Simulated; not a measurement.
# Lu2Au: the cost of one run

Program: an electronic-structure code. Level of theory: DFT PBE, scalar-relativistic, plane waves, PAW. These are calculated values, not measurements.

1 further run of the same task is left out (it didn't finish).

## Step 1: Starting point

The structure is cubic, space group Fd-3m (No. 227). The conventional cell has a = 8.100 Å, b = 8.100 Å, c = 8.100 Å, α = 90.00°, β = 90.00°, γ = 90.00°. Lu (site symmetry -3m) has 6 Lu at 2.86 Å as nearest neighbours. Around Au (site symmetry -43m) lie 12 Lu at 3.36 Å and 4 Au at 3.51 Å.

Coordinates:

```cif
data_structure
_symmetry_space_group_name_H-M 'P 1'
_symmetry_Int_Tables_number 1
_cell_length_a 5.7275
_cell_length_b 5.7275
_cell_length_c 5.7275
_cell_angle_alpha 60.000
_cell_angle_beta 60.000
_cell_angle_gamma 60.000
_cell_volume 132.86
loop_
_atom_site_label
_atom_site_type_symbol
_atom_site_fract_x
_atom_site_fract_y
_atom_site_fract_z
_atom_site_occupancy
Lu1 Lu 0.62500 0.12500 0.62500 1
Lu2 Lu 0.62500 0.62500 0.12500 1
Lu3 Lu 0.12500 0.62500 0.62500 1
Lu4 Lu 0.62500 0.62500 0.62500 1
Au1 Au 0.00000 0.00000 0.00000 1
Au2 Au 0.25000 0.25000 0.25000 1
```

Recipe of the guess: species swapped into a database cell of HoCo2 (Fd-3m, No. 227), with Au on the Ho sites and Lu on the Co sites. The dimensions are guesses.

## Step 2: The guess as it stands, on a coarse mesh

Input file input.yaml:

```yaml
crystal:
  lattice:
    - [0.0, 4.04996037, 4.04996037]
    - [4.04996037, 0.0, 4.04996037]
    - [4.04996037, 4.04996037, 0.0]
  atoms:
    - { symbol: Lu, position: [0.625, 0.125, 0.625] }
    - { symbol: Lu, position: [0.625, 0.625, 0.125] }
    - { symbol: Lu, position: [0.125, 0.625, 0.625] }
    - { symbol: Lu, position: [0.625, 0.625, 0.625] }
    - { symbol: Au, position: [0.0, 0.0, 0.0] }
    - { symbol: Au, position: [0.25, 0.25, 0.25] }
basis:
  ecutwfc: 420
kpoints:
  mp_grid: { grid: [4, 4, 4] }
hamiltonian:
  xc: pbe
scf:
  occupations: { method: gaussian, width: 0.1 }
  lower_state_search: "off"
output:
  forces: true
  stress: true
  eigenvalues: true
```

Launch:

```console
$ dft run input.yaml --threads 1 --pin off --max-ram 2048MiB --backend cpu --events-out ev --progress --plain --runs-dir out
```

What time and memory should one allow on 1 thread of Intel Xeon 6975P-C (Granite Rapids), shared host?

About 3.6 s, with a peak of 0.49 GiB.
